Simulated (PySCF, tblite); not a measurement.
# C4H11BBrP: geometry, infrared bands and NMR shifts

Wanted: the infrared bands and NMR shifts of C4H11BBrP (`C=C(CC)[B@@H-]([PH3+])Br`), by calculation.

Computed with tblite 0.8.0 and PySCF 2.14.0, with density-fitted response routines of our own, on a single molecule in the gas phase. Atoms count from 0, in the outputs and in this text.

## Step 1: The starting structure

18 atoms, charge 0, multiplicity 1; geometry from: force field or distance geometry start.

Bonds of the start (Å): C0–C1 1.33, C1–C2 1.51, C2–C3 1.52, C1–B4 1.60, B4–P5 1.90, B4–Br6 2.02, C0–H7 1.09, C0–H8 1.08, C2–H9 1.12, C2–H10 1.10, C3–H11 1.11, C3–H12 1.12, C3–H13 1.11, B4–H14 1.19, P5–H15 1.42, P5–H16 1.40, P5–H17 1.41.

## Step 2: Geometry optimisation with GFN2-xTB

The job: settings as JSON, then the geometry in Å.

```
{"job": {"kind": "relax", "xc": "GFN2-xTB", "basis": "xTB"}, "charge": 0, "multiplicity": 1}
C     -0.494000     0.597000    -1.568600
C     -0.110600     0.635300    -0.294300
C     -1.108900     0.879700     0.812800
C     -1.978000    -0.346300     1.047900
B      1.428500     0.413400     0.097100
P      1.989900    -1.325000    -0.419500
Br     2.584400     1.797200    -0.822000
H     -1.538900     0.757300    -1.826000
H      0.209300     0.420600    -2.372200
H     -1.773800     1.738500     0.533500
H     -0.615300     1.155300     1.758800
H     -2.555200    -0.621500     0.145000
H     -1.341500    -1.212000     1.358200
H     -2.690800    -0.150600     1.876000
H      1.585800     0.532600     1.267300
H      3.230000    -1.606700     0.202500
H      2.133900    -1.386300    -1.813000
H      1.036600    -2.272200     0.004700
```

The run is started by

```sh
$ OMP_NUM_THREADS=1 python probes_run.py task.json out
```

This one command runs all jobs of the session in turn.

What it wrote:

```text
step      E/eV     max force
  0    -598.32322    1.026
  1    -598.42698    0.889
  2    -598.56332    0.926
  3    -598.64242    0.700
  4    -598.68874    0.494
  5    -598.70459    0.300
  6    -598.71617    0.263
  7    -598.72555    0.210
  8    -598.73239    0.212
  9    -598.74160    0.297
 10    -598.74982    0.295
 11    -598.75624    0.166
 12    -598.76033    0.161
 13    -598.76401    0.181
 14    -598.76840    0.226
 15    -598.77315    0.160
 16    -598.77762    0.163
 17    -598.78193    0.180
 18    -598.78687    0.216
 19    -598.79307    0.240
 20    -598.79994    0.246
 21    -598.80582    0.230
 22    -598.80985    0.196
 23    -598.81279    0.128
 24    -598.81516    0.125
 25    -598.81692    0.092
 26    -598.81834    0.118
 27    -598.81967    0.113
 28    -598.82108    0.107
 29    -598.82242    0.091
 30    -598.82363    0.093
 31    -598.82495    0.137
 32    -598.82673    0.143
 33    -598.82892    0.152
 34    -598.83102    0.118
 35    -598.83270    0.100
 36    -598.83420    0.137
 37    -598.83593    0.133
 38    -598.83785    0.136
 39    -598.83944    0.096
 40    -598.84058    0.092
 41    -598.84168    0.099
 42    -598.84300    0.109
 43    -598.84433    0.102
 44    -598.84535    0.067
 45    -598.84601    0.059
 46    -598.84655    0.062
 47    -598.84710    0.061
 48    -598.84780    0.056
 49    -598.84819    0.051
 50    -598.84872    0.054
 51    -598.84923    0.051
 52    -598.84976    0.052
 53    -598.85023    0.053
 54    -598.85067    0.057
 55    -598.85109    0.055
 56    -598.85154    0.056
 57    -598.85201    0.070
 58    -598.85249    0.059
 59    -598.85296    0.041
 60    -598.85337    0.047
 61    -598.85385    0.058
 62    -598.85466    0.080
 63    -598.85607    0.094
 64    -598.85823    0.127
 65    -598.86086    0.140
 66    -598.86352    0.117
 67    -598.86592    0.102
 68    -598.86781    0.096
 69    -598.86799    0.186
 70    -598.87058    0.092
 71    -598.87196    0.082
 72    -598.87630    0.121
 73    -598.87896    0.176
 74    -598.88195    0.152
 75    -598.88478    0.098
 76    -598.88602    0.099
 77    -598.88704    0.101
 78    -598.88854    0.108
 79    -598.88991    0.067
 80    -598.89096    0.062
 81    -598.89155    0.066
 82    -598.89237    0.059
 83    -598.89303    0.051
 84    -598.89359    0.044
 85    -598.89397    0.045
 86    -598.89428    0.050
 87    -598.89462    0.059
 88    -598.89501    0.062
 89    -598.89536    0.049
 90    -598.89567    0.060
 91    -598.89596    0.040
 92    -598.89634    0.052
 93    -598.89673    0.041
 94    -598.89704    0.031
 95    -598.89723    0.037
 96    -598.89739    0.033
 97    -598.89758    0.027
 98    -598.89780    0.031
 99    -598.89801    0.029
100    -598.89817    0.030
101    -598.89830    0.032
102    -598.89844    0.032
103    -598.89863    0.029
104    -598.89889    0.032
105    -598.89918    0.041
106    -598.89943    0.040
107    -598.89959    0.033
108    -598.89972    0.025
109    -598.89986    0.035
110    -598.90006    0.040
111    -598.90033    0.043
112    -598.90067    0.049
113    -598.90108    0.044
114    -598.90161    0.044
115    -598.90225    0.049
116    -598.90286    0.062
117    -598.90336    0.061
118    -598.90376    0.045
119    -598.90406    0.034
120    -598.90426    0.027
121    -598.90438    0.019
122    -598.90446    0.023
123    -598.90454    0.028
124    -598.90465    0.027
125    -598.90476    0.024
126    -598.90485    0.029
127    -598.90494    0.028
128    -598.90504    0.026
129    -598.90520    0.032
130    -598.90545    0.030
131    -598.90571    0.045
132    -598.90596    0.044
133    -598.90622    0.037
134    -598.90655    0.045
135    -598.90697    0.050
136    -598.90740    0.055
137    -598.90776    0.058
138    -598.90803    0.044
139    -598.90829    0.032
140    -598.90850    0.026
141    -598.90864    0.027
142    -598.90874    0.026
143    -598.90884    0.024
144    -598.90898    0.025
145    -598.90912    0.030
146    -598.90927    0.037
147    -598.90940    0.031
148    -598.90951    0.020
149    -598.90959    0.020
150    -598.90965    0.015
151    -598.90968    0.012
152    -598.90972    0.012
153    -598.90974    0.010
154    -598.90977    0.011
155    -598.90978    0.009
```

Along the way: (not every step is listed)

```csv
step,energy from step 0 (eV),largest force (eV/Å)
0,0.0000,1.0257
1,-0.1038,0.8891
2,-0.2401,0.9255
3,-0.3192,0.7001
4,-0.3655,0.4945
5,-0.3814,0.3005
6,-0.3930,0.2628
7,-0.4023,0.2102
8,-0.4092,0.2122
22,-0.4866,0.1957
36,-0.5110,0.1373
50,-0.5255,0.0539
64,-0.5350,0.1270
78,-0.5653,0.1078
92,-0.5731,0.0516
106,-0.5762,0.0405
120,-0.5810,0.0266
134,-0.5833,0.0453
148,-0.5863,0.0195
150,-0.5864,0.0153
151,-0.5865,0.0124
152,-0.5865,0.0118
153,-0.5865,0.0099
154,-0.5865,0.0110
155,-0.5866,0.0086
```

Distances of close pairs at the start and the end, largest changes first:

```
  bond  before (Å)  after (Å)  change (Å)
 B4–P5       1.898      1.942      +0.043
P5–H15       1.416      1.381      -0.035
 C2–H9       1.121      1.092      -0.029
C3–H12       1.118      1.090      -0.028
P5–H16       1.402      1.379      -0.024
C3–H13       1.110      1.088      -0.022
C3–H11       1.106      1.091      -0.016
P5–H17       1.409      1.396      -0.013
```

The end geometry stands in the next job.

## Step 3: Infrared spectrum with GFN2-xTB

The job: settings as JSON, then the geometry in Å.

```
{"job": {"kind": "ir", "xc": "GFN2-xTB", "basis": "xTB"}, "charge": 0, "multiplicity": 1}
C     -0.392162     1.242191    -1.641639
C     -0.167267     0.897400    -0.379368
C     -1.318989     0.831443     0.593999
C     -1.508443    -0.581534     1.143640
B      1.272365     0.502440     0.200217
P      1.573484    -1.381595    -0.161041
Br     2.831195     1.043272    -0.954052
H     -1.377057     1.503042    -1.998819
H      0.397779     1.312738    -2.372782
H     -2.239144     1.154212     0.101477
H     -1.123918     1.513141     1.426363
H     -1.619373    -1.293290     0.324716
H     -0.652695    -0.877485     1.751276
H     -2.399909    -0.632882     1.764932
H      1.485428     0.759230     1.337474
H      2.862026    -1.831281     0.050934
H      1.479408    -1.651413    -1.509737
H      0.888513    -2.503311     0.310754
```

What it wrote:

```text
mode    cm-1     km/mol
  1      39.9      2.44
  2      82.3      0.85
  3     120.8      7.70
  4     150.6     10.17
  5     175.3      2.53
  6     193.0      0.14
  7     243.9      1.15
  8     257.7      1.54
  9     325.5      0.98
 10     414.4      5.58
 11     435.2      2.27
 12     461.6     12.94
 13     520.0      0.75
 14     582.5     10.39
 15     646.9     14.88
 16     715.6      5.55
 17     784.3      5.00
 18     833.5      2.63
 19     908.0     17.16
 20     920.7     94.39
 21     930.6     53.15
 22    1007.6     70.80
 23    1038.0      1.79
 24    1053.4     85.27
 25    1079.6      6.78
 26    1083.0      6.63
 27    1086.5     25.38
 28    1096.1     42.18
 29    1218.2      3.20
 30    1251.8      0.33
 31    1320.8      2.24
 32    1403.5      1.25
 33    1435.6      5.23
 34    1485.2      1.11
 35    1498.7      2.96
 36    1503.4      4.02
 37    1685.2      2.18
 38    2258.3    332.49
 39    2390.6    134.17
 40    2421.3     87.85
 41    2509.1     70.96
 42    2955.7     24.83
 43    2972.4     22.16
 44    2994.1     57.81
 45    2998.5     74.60
 46    3031.1     33.58
 47    3074.6     42.84
 48    3099.7     61.85
```

The strongest bands and the atoms that carry them (share of the mass-weighted mode):

```csv
cm⁻¹,km/mol,atoms
921,94.4,"H14 31 %, H7 24 %, H8 16 %, C0 12 %"
1008,70.8,H14 60 %
1053,85.3,"H15 34 %, H16 33 %, H17 20 %"
2258,332.5,H17 97 %
2391,134.2,H15 91 %
2421,87.8,H16 91 %
2509,71.0,H14 93 %
2998,74.6,"H12 55 %, H11 35 %"
```

## Step 4: Nuclear shieldings: PBE0/pcSseg-1

Settings changed since step 3:

```diff
@@ -1,2 +1,2 @@
-{"job": {"kind": "ir", "xc": "GFN2-xTB", "basis": "xTB"}, "charge": 0, "multiplicity": 1}
+{"job": {"kind": "nmr", "xc": "PBE0", "basis": "pcSseg-1"}, "charge": 0, "multiplicity": 1}
 C     -0.392162     1.242191    -1.641639
```

Level: GIAO PBE0/pcSseg-1 NMR shielding, non-relativistic, gas phase.

What it wrote:

```text
coarse grid: 66840 points
cycle   1  E = -3098.3670339629  dE = -5.435e-01  |g| = 7.876e-01  |ddm| = 3.822e+00
cycle   2  E = -3098.3638542627  dE =  3.180e-03  |g| = 5.496e-01  |ddm| = 1.276e+00
cycle   3  E = -3098.4237566330  dE = -5.990e-02  |g| = 1.722e-01  |ddm| = 8.652e-01
cycle   4  E = -3098.4311473380  dE = -7.391e-03  |g| = 5.969e-02  |ddm| = 2.454e-01
cycle   5  E = -3098.4320037296  dE = -8.564e-04  |g| = 1.834e-02  |ddm| = 7.253e-02
cycle   6  E = -3098.4320832158  dE = -7.949e-05  |g| = 2.436e-03  |ddm| = 1.895e-02
cycle   7  E = -3098.4320847028  dE = -1.487e-06  |g| = 1.156e-03  |ddm| = 4.614e-03
final grid: 140136 points
cycle   8  E = -3098.4320990760  dE =  9.983e-08  |g| = 1.397e-03  |ddm| = 3.607e-03
cycle   9  E = -3098.4320987124  dE =  3.636e-07  |g| = 1.834e-03  |ddm| = 3.252e-03
cycle  10  E = -3098.4320995256  dE = -8.131e-07  |g| = 2.448e-04  |ddm| = 1.870e-03
cycle  11  E = -3098.4320995405  dE = -1.494e-08  |g| = 2.335e-05  |ddm| = 2.472e-04
cycle  12  E = -3098.4320995407  dE = -1.528e-10  |g| = 3.838e-06  |ddm| = 3.267e-05
converged SCF energy = -3098.4320995407

GIAO shielding tensors (ppm)
atom      isotropic    diamagn.    paramagn.     s11        s22        s33       span
  0 C       58.520     252.251    -193.730    -51.080     75.972    150.669    201.750
  1 C       24.754     258.451    -233.697    -94.807      0.789    168.279    263.086
  2 C      146.709     245.112     -98.403    130.897    138.087    171.144     40.247
  3 C      166.569     249.844     -83.275    154.365    166.461    178.880     24.515
  4 B      123.427     184.368     -60.942    102.895    127.103    140.282     37.387
  5 P      477.382     966.390    -489.007    424.498    449.340    558.310    133.812
  6 Br    2614.336    3125.126    -510.791   2330.048   2624.014   2888.946    558.898
  7 H       25.934      31.284      -5.350     23.094     24.994     29.714      6.620
  8 H       25.734      31.638      -5.905     21.844     23.851     31.506      9.661
  9 H       29.420      31.212      -1.792     24.804     28.815     34.642      9.838
 10 H       29.157      29.564      -0.407     26.023     27.473     33.975      7.952
 11 H       31.349      31.907      -0.559     28.118     30.334     35.594      7.476
 12 H       30.567      31.643      -1.076     26.184     31.452     34.065      7.881
 13 H       30.321      28.843       1.479     25.810     27.312     37.842     12.032
 14 H       28.210      27.995       0.214     23.854     27.960     32.815      8.961
 15 H       27.380      28.982      -1.602     21.791     25.499     34.851     13.061
 16 H       28.059      30.207      -2.148     24.385     26.911     32.882      8.497
 17 H       27.066      29.402      -2.336     21.281     24.164     35.752     14.471
```

Wall time 78 s (1 thread of Arm Neoverse N1, shared host); peak memory 0.86 GiB.

The references, computed at this level on geometries of the same kind, shield at (ppm): ¹H TMS 31.72, ¹³C TMS 186.9, ³¹P H3PO4 318.4, ¹¹B BF3·OEt2 100.1, ⁷⁹Br HBr 2622. Their shielding less the atom's gives the shift. The references are single molecules in the gas phase, so shifts against H2O, NH3, PH3, H3PO4 or CFCl3 are not on the usual liquid scales and can be off by tens of ppm. Atoms listed in one row are averaged.

```csv
atoms,environment,σ (ppm),δ (ppm),δ scaled to CDCl3
C1,fully substituted alkene carbon,24.8,162.2,156.4
C0,terminal =CH2 carbon,58.5,128.4,123.4
C2,allylic sp3 CH2,146.7,40.2,37.3
C3,methyl carbon,166.6,20.4,18.0
H8,hydrogen on a terminal =CH2 carbon,25.73,5.98,5.75
H7,hydrogen on a terminal =CH2 carbon,25.93,5.78,5.56
"H15, H16, H17",hydrogen on a phosphorus bonded to B,27.50,4.22,–
H14,"hydrogen on a boron bonded to C, Br, P",28.21,3.51,–
H10,hydrogen on an allylic sp3 CH2,29.16,2.56,2.52
H9,hydrogen on an allylic sp3 CH2,29.42,2.30,2.27
"H11, H12, H13",hydrogen on a methyl carbon,30.75,0.97,1.02
B4,"boron bonded to C, Br, P, H",123.4,-23.4,–
P5,"phosphorus bonded to B, 3 H",477.4,-159.0,–
Br6,bromine bonded to B,2614,8,–
```

The scaled column applies a straight-line fit of computed shieldings to shifts measured in CDCl3, with any fitted terms for Cl, Br or S neighbours (root-mean-square error 0.16 ppm for H, 1.9 ppm for C).

Charges from the same density, by scheme (e):

| atoms | Mulliken | IAO | Hirshfeld | ESP fit |
| --- | --- | --- | --- | --- |
| C0 | -0.08 | -0.32 | -0.12 | -0.52 |
| C1 | -0.47 | -0.09 | -0.07 | 0.09 |
| C2 | -0.14 | -0.24 | -0.07 | 0.05 |
| C3 | -0.32 | -0.41 | -0.12 | -0.21 |
| B4 | 0.04 | -0.32 | -0.03 | -0.11 |
| P5 | 0.12 | 0.57 | 0.28 | 0.31 |
| Br6 | -0.35 | -0.18 | -0.11 | -0.23 |

Mayer bond orders: C0–C1 1.97, C1–C2 1.03, C2–C3 1.04, C1–B4 0.89, B4–P5 0.74, B4–Br6 0.86.

## Step 5: Outcome

| quantity | value |
| --- | --- |
| strongest single infrared mode (GFN2-xTB) | 2258 cm⁻¹, 332 km/mol |
| zero-point energy (GFN2-xTB) | 86.8 kcal/mol |
| ¹³C shifts against TMS (PBE0/pcSseg-1) | 162.2, 128.4, 40.2, 20.4 ppm |
| ¹H shifts against TMS (PBE0/pcSseg-1, means over atoms taken as alike) | 5.98, 5.78, 4.22, 3.51, 2.56, 2.30, 0.97 ppm |
| ¹¹B shifts against BF3·OEt2 (PBE0/pcSseg-1) | -23.4 ppm |
| ³¹P shifts against H3PO4 (PBE0/pcSseg-1) | -159.0 ppm |
| ⁷⁹Br shifts against HBr (PBE0/pcSseg-1) | 8 ppm |

In words: The optimisation took 155 steps and gained 0.587 eV; among the close pairs (by a distance rule), B4–P5 changed most, from 1.898 to 1.942 Å. No mode is imaginary among the 48: a minimum at this level. The strongest single mode, at 2258 cm⁻¹, moves mainly H17. GFN2-xTB is a fitted tight-binding method: band positions and strengths are rough. Its intensities can rank the bands wrongly. The most deshielded carbon is C1 (fully substituted alkene carbon), at 162.2 ppm: an sp2 carbon of a C=C bond. At PBE0/pcSseg-1: The widest tensor belongs to Br6: span 559 ppm, with a paramagnetic part of -511 ppm. Spin-orbit coupling is left out, which matters for shieldings and couplings at and beside the heavy atoms.
